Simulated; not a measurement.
# GeO2+ (doublet): the correlation ladder, cc-pVDZ

An exercise on one series of results from a longer session: the logs are not shown, and one member is left open.

Method: cc-pVDZ, core rule «outside noble gas», up to 16 orbitals frozen; program: unnamed code, Gaussian basis.

To be run: UHF; CCSD(T) on ROHF; CCSD(T) on UHF; BCCD(T) on ROHF; CISD; CCSDT(Q) on ROHF; CCSDT(Q) on UHF; CASSCF and MRCISD+Q, 11 electrons in 10 orbitals; CASSCF and NEVPT2, 11 electrons in 10 orbitals.

21 further runs of the same task are left out: 9 that didn't finish, 12 set aside as unsound or not needed.

### The geometry

The geometry is a PBE0/def2-TZVP stationary point (not a proven minimum) of the parent state, kept for this charge and spin. No spin-orbit coupling is included. The filled d shell of Ge may be among the frozen orbitals whatever the setting's name suggests; the logs give the count.

3 atoms, charge 1, spin multiplicity 2.

Atoms are counted from 1 here; the program's logs count them from 0.

Bond lengths: O1–Ge2 1.738 Å, Ge2–O3 1.738 Å. Angles: O1–Ge2–O3 102.2°.

Set-up of the first run:

Contents of in.yaml:

```yaml
crystal:
  periodic: [false, false, false]
  atoms:
    - {symbol: O, position_ang: [0.000000, -0.757817, 1.351907]}
    - {symbol: Ge, position_ang: [0.000000, 0.333827, 0.000000]}
    - {symbol: O, position_ang: [0.000000, -0.757817, -1.351907]}
basis:
  gaussian: {orbitals: cc-pVDZ}
total_charge: 1
magnetization: {spin_polarized: true, initial_magnetization: 1}
hamiltonian: {xc: hf}
output: {orbitals: {seedname: orbitals}}
```

Command:

```bash
> dft run in.yaml --threads 1 --pin off --events-out ev --progress --plain --max-ram 2393MiB
```

Steps of the session up to this table: UHF; CCSD(T) on ROHF; CCSD(T) on UHF; BCCD(T) on ROHF; CISD; CCSDT(Q) on ROHF; CCSDT(Q) on UHF; CASSCF and MRCISD+Q, 11 electrons in 10 orbitals; CASSCF and NEVPT2, 11 electrons in 10 orbitals.

One of the session's tables, all rows but one given; the rest of the session is left out.

It belongs to the step «Misses and costs». 

```
          method  from RCCSDT(Q) (kJ/mol)
            ROHF                  +1291.8
             UHF                  +1061.9
            RMP2                   +218.2
            UMP2                        ?
           RCCSD                    +95.6
           UCCSD                    +77.3
        RCCSD(T)                    +24.0
        UCCSD(T)                    +36.4
         BCCD(T)                    +34.1
          RCCSDT                    +21.7
          UCCSDT                    +17.9
       RCCSDT(Q)                        0
       UCCSDT(Q)                     +2.5
  CASSCF valence                   +787.3
  NEVPT2 valence                   +112.7
  MRCISD valence                    +72.1
MRCISD+Q valence                    +17.5
```

Q: Estimate the row for UMP2 from the others.

As computed: from RCCSDT(Q) (kJ/mol): +171.3. In the column «from RCCSDT(Q) (kJ/mol)» it lies between NEVPT2 valence (+112.7) and RMP2 (+218.2).

Not comparable, so not listed: CISD (they don't share determinant, frozen orbitals or solution with the rows shown, or repeat one).

Caveats from the session: The determinant is far from a pure spin state, so its energy mixes those of several spin states (harmless only where they are near-degenerate, as at dissociation). The report flags that the cluster equations may have other roots. The program flags RCCSD(T), UCCSD(T), BCCD(T), RCCSDT(Q) as in doubt, so the zero of the table is itself unsure. Warnings: spin contamination; coupled cluster took another determinant than the lowest; large T1 diagnostic. Restricted and unrestricted rows rest on different reference determinants; where their highest levels disagree by more than a few hundredths of an eV, they describe different states and don't form one ladder. Warnings in the runs' records: large orbital response.

Cost: 9 timed runs behind this (inputs of 3 atoms) took 7.5 s to 2.8 min of wall time each (median 36 s), on one thread of Arm Neoverse V1. Of these: BCCD(T)/cc-pVDZ, 36 s; CCSD(T)/cc-pVDZ (2 runs), 43 to 47 s each; CCSDT(Q)/cc-pVDZ (2 runs), 2.3 to 2.8 min each. Each time covers all that its run computed. The hosts were shared, and the program was a development build.
